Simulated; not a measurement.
# NiO2 (R-3m) in the unnamed code: further runs, part 2 of 2

The unnamed code. Earlier steps stand in the parts before.

## Step 3: Band structure, PBEsol, collinear spin, ferromagnetic start

input.yaml

```yaml
crystal:
  lattice:
    - [1.4021288975, 0.8095194964, 6.9742947559]
    - [-1.4021288975, 0.8095194964, 6.9742947559]
    - [0.0, -1.6190389928, 6.9742947559]
  atoms:
    - { symbol: Ni, position: [0.0, 0.0, 0.0], spin: 1.0 }
    - { symbol: O, position: [0.378789, 0.378789, 0.378789] }
    - { symbol: O, position: [0.621211, 0.621211, 0.621211] }
hamiltonian:
  xc: pbesol
  pseudopotentials: { kind: paw, source: jth, xc_functional: pbe }
magnetization:
  spin_polarized: true
kpoints:
  mp_grid: { grid: [11, 11, 11] }
  band_path:
    path:
      - [[0.0, 0.0, 0.0], [0.5, 0.0, 0.0], [0.5, 0.175648454, -0.175648454]]
      - [[0.824351546, 0.5, 0.175648454], [0.5, 0.5, 0.5], [0.0, 0.0, 0.0], [0.337824227, 0.0, -0.337824227]]
      - [[0.662175773, 0.337824227, 0.0], [0.5, 0.5, 0.0], [0.662175773, 0.662175773, 0.175648454], [0.5, 0.5, 0.5]]
      - [[0.5, 0.0, 0.0], [0.824351546, 0.337824227, 0.337824227]]
    npoints: 14
scf:
  occupations: { method: fermi_dirac, width: 0.05 }
  n_extra_bands: 7
output:
  forces: true
  stress: true
  eigenvalues: true
  fatbands: false
  write_density: true
  write_potential: true
  elf: true
  volumetric_format: npy
```

Potentials or basis: JTH PAW.

Run with:

```sh
$ dft run input.yaml --threads 2 --pin off --max-ram 5632MiB --backend cpu --events-out ev --progress --plain --runs-dir out
```

Output:

```text
Warning: the checks of this Ni dataset prove no rule for summing its radial tables, as where they were carried onto another mesh than they were made on, and Gregory's rule is taken, under which a leading mesh point left out moves its sums only by what lay on the interval it spanned. That does not make them correct, and they differ from Quantum ESPRESSO's on this file; a re-export a fraction of a mesh step off can move them. hamiltonian.pseudopotentials.radial_quadrature: simpson_from_first_knot sums it by `pw.x`'s rule; on a PAW file no value gives `pw.x`'s numbers. What more to know: hamiltonian.pseudopotentials.radial_quadrature, in the input reference
Warning: the checks of this O dataset prove no rule for summing its radial tables, as where they were carried onto another mesh than they were made on, and Gregory's rule is taken, under which a leading mesh point left out moves its sums only by what lay on the interval it spanned. That does not make them correct, and they differ from Quantum ESPRESSO's on this file; a re-export a fraction of a mesh step off can move them. hamiltonian.pseudopotentials.radial_quadrature: simpson_from_first_knot sums it by `pw.x`'s rule; on a PAW file no value gives `pw.x`'s numbers. What more to know: hamiltonian.pseudopotentials.radial_quadrature, in the input reference
Warning: RAYON_NUM_THREADS=2 ignored (pool sized by the plan → 2); use --threads N
basis.fft_grid_basis auto: the FFT boxes are laid along the combinations [[1, -1, 0], [0, 1, 0], [0, -1, 1]] of the cell's own vectors, 2.804, 7.160 and 2.804 Å long. The dense box has 45×120×45 points. Along the cell's own vectors, as sized, it would have 120×120×120, 7.11 times as many. Of the 12 symmetry operations that the crystal satisfies within crystal.symmetry.tolerance (time reversal apart; of a slab, those that keep its plane) the dense box along the cell's own vectors carries 12, and the one as laid loses 8 of those. basis.fft_grid_basis: typed keeps the cell's own vectors: state it where this run's energies or levels are differenced outside the engine with another run's, or held beside a run that keeps those vectors. Those combinations have planes normal to reciprocal vector 3, as the cell's own vectors have. Each planar average written beside output.write_density, output.write_potential has a row for each plane of the box: 45. The volumetric files lie along those combinations, not along the cell's own vectors: a cube or XSF file states them, and fields.json those of NumPy files.
scf.n_extra_bands = 7 over 15 filled bands (N_el = 30.0): the run solves 22 bands
Engine: dft, x86_64-unknown-linux-gnu
Pseudopotentials: kind: paw
[... 74 lines left out ...]
       -3.434182       0.000000       0.000000
        0.000000      -3.434182      -0.000000
        0.000000      -0.000000      -2.980315
  P = ⅓ Tr σ = -3.2829 GPa (-32.829 kbar)
--- Band table (eV; the first three rows and the last of 292) ---
  k-point 0 ↑: bands = ["-101.5341", "-62.1062", "-62.1062", "-61.8467", "-17.1211", "-14.8086", "-3.1078", "-3.1078", "-3.0653", "0.2776", "0.2776", "0.9730", "1.2773", "1.2773", "2.1082", "4.5722", "4.5722", "9.2204", "12.5246", "12.6897", "15.7941", "21.9123"]
  k-point 1 ↑: bands = ["-101.5338", "-62.1102", "-62.1072", "-61.8461", "-17.0126", "-14.8112", "-3.1762", "-3.0413", "-2.9530", "-0.0839", "0.0469", "1.0869", "1.1965", "1.4427", "2.1837", "4.2969", "4.5087", "9.5155", "12.7591", "13.0251", "16.0525", "21.0339"]
  k-point 2 ↑: bands = ["-101.5328", "-62.1208", "-62.1098", "-61.8446", "-16.7064", "-14.8232", "-3.3031", "-2.8629", "-2.6501", "-0.9924", "-0.3391", "0.9593", "1.5207", "1.6117", "2.1611", "3.7161", "4.3888", "10.2797", "13.3665", "13.8433", "16.7924", "19.4453"]
  k-point 145 ↓: bands = ["-101.5338", "-62.1102", "-62.1072", "-61.8461", "-17.0123", "-14.8118", "-3.1773", "-3.0413", "-2.9405", "-0.0841", "0.0469", "1.0682", "1.1687", "1.4428", "2.2012", "4.2947", "4.5086", "10.2354", "11.0243", "13.9012", "16.3999", "21.0419"]
```

bands.tsv:

```text
# k_distance	band_0_up	band_1_up	band_2_up	band_3_up	band_4_up	band_5_up	band_6_up	band_7_up	band_8_up	band_9_up	band_10_up	band_11_up	band_12_up	band_13_up	band_14_up	band_15_up	band_16_up	band_17_up	band_18_up	band_19_up	band_20_up	band_21_up	band_0_dn	band_1_dn	band_2_dn	band_3_dn	band_4_dn	band_5_dn	band_6_dn	band_7_dn	band_8_dn	band_9_dn	band_10_dn	band_11_dn	band_12_dn	band_13_dn	band_14_dn	band_15_dn	band_16_dn	band_17_dn	band_18_dn	band_19_dn	band_20_dn	band_21_dn
[... 152 lines left out ...]
7.949127	-104.374434	-65.000813	-64.963108	-64.684315	-18.105889	-17.992569	-7.109940	-5.279017	-5.164671	-4.266554	-3.209434	-2.341639	-2.160902	-2.100012	-1.503691	1.088956	1.616293	11.417409	12.248432	12.599983	14.105711	14.381604	-104.374433	-65.000813	-64.963108	-64.684313	-18.105891	-17.992571	-7.109939	-5.279015	-5.164671	-4.266554	-3.209435	-2.341642	-2.160902	-2.100012	-1.503690	1.088954	1.616293	11.417410	12.248433	12.599984	14.105712	14.381604
```

It took 5.4 min on 2 threads of Intel Xeon at 2.50GHz (Skylake/Cascade Lake), shared host; peak memory 2.9 GiB.

Results:

- Free energy: -6923.1364 eV
- Pressure: -3.3 GPa
- Largest force: 0.462 eV/Å
- Band gap on the k mesh: 1.25 eV, indirect (least direct gap 1.51 eV)
- Band gap along the path: 1.24 eV, indirect (least direct gap 1.44 eV)
- Net moment: 0.00 μB per cell
- Absolute moment: 0.00 μB per cell

Forces in eV/Å, atoms in the order of the input:
```
Ni   0.000  0.000  0.000
O    0.000  0.000 -0.462
O    0.000  0.000  0.462
```

Stress tensor (GPa, compression positive):
```
-3.43  0.00  0.00
 0.00 -3.43  0.00
 0.00  0.00 -2.98
```

Levels at the corners of the path, in eV from the valence-band top:
Spin up:
| point | band 13 | band 14 | band 15 | band 16 | band 17 | band 18 |
| --- | --- | --- | --- | --- | --- | --- |
| Γ | -0.94 | -0.94 | -0.11 | 2.36 | 2.36 | 7.00 |
| L | -1.54 | -1.48 | -0.88 | 1.73 | 2.25 | 12.01 |
| B1 | -1.61 | -0.64 | -0.56 | 1.59 | 1.61 | 14.10 |
| B | -1.61 | -0.64 | -0.56 | 1.59 | 1.61 | 14.10 |
| Z | -0.94 | -0.94 | -0.09 | 2.36 | 2.36 | 7.84 |
| Γ | -0.94 | -0.94 | -0.11 | 2.36 | 2.36 | 7.00 |
| X | -1.61 | -0.61 | -0.58 | 1.60 | 1.60 | 14.21 |
| Q | -1.61 | -0.61 | -0.58 | 1.60 | 1.60 | 14.21 |
| F | -1.54 | -1.49 | -0.88 | 1.72 | 2.25 | 12.26 |
| P1 | -1.53 | -1.47 | -0.88 | 1.72 | 2.24 | 12.05 |
| Z | -0.94 | -0.94 | -0.09 | 2.36 | 2.36 | 7.84 |
| L | -1.54 | -1.48 | -0.88 | 1.73 | 2.25 | 12.01 |
| P | -1.53 | -1.47 | -0.88 | 1.72 | 2.24 | 12.05 |
Spin down:
```
point  band 12  band 13  band 14  band 15  band 16  band 17  band 18  band 19
    Γ    -1.24    -0.94    -0.94    -0.11     2.36     2.36     7.00    10.31
    L    -1.71    -1.54    -1.48    -0.88     1.73     2.25    12.01    12.65
   B1    -2.68    -1.61    -0.64    -0.56     1.59     1.61    14.10    14.38
    B    -2.68    -1.61    -0.64    -0.56     1.59     1.61    14.10    14.38
    Z    -1.30    -0.94    -0.94    -0.09     2.36     2.36     7.84     8.43
    Γ    -1.24    -0.94    -0.94    -0.11     2.36     2.36     7.00    10.31
    X    -2.69    -1.61    -0.61    -0.58     1.60     1.60    14.21    14.35
    Q    -2.69    -1.61    -0.61    -0.58     1.60     1.60    14.21    14.35
    F    -1.70    -1.54    -1.49    -0.88     1.72     2.25    12.26    12.78
   P1    -1.71    -1.53    -1.47    -0.88     1.72     2.24    12.05    12.88
    Z    -1.30    -0.94    -0.94    -0.09     2.36     2.36     7.84     8.43
    L    -1.71    -1.54    -1.48    -0.88     1.73     2.25    12.01    12.65
    P    -1.71    -1.53    -1.47    -0.88     1.72     2.24    12.05    12.88
```

Caveat: the starting moments weren't kept.
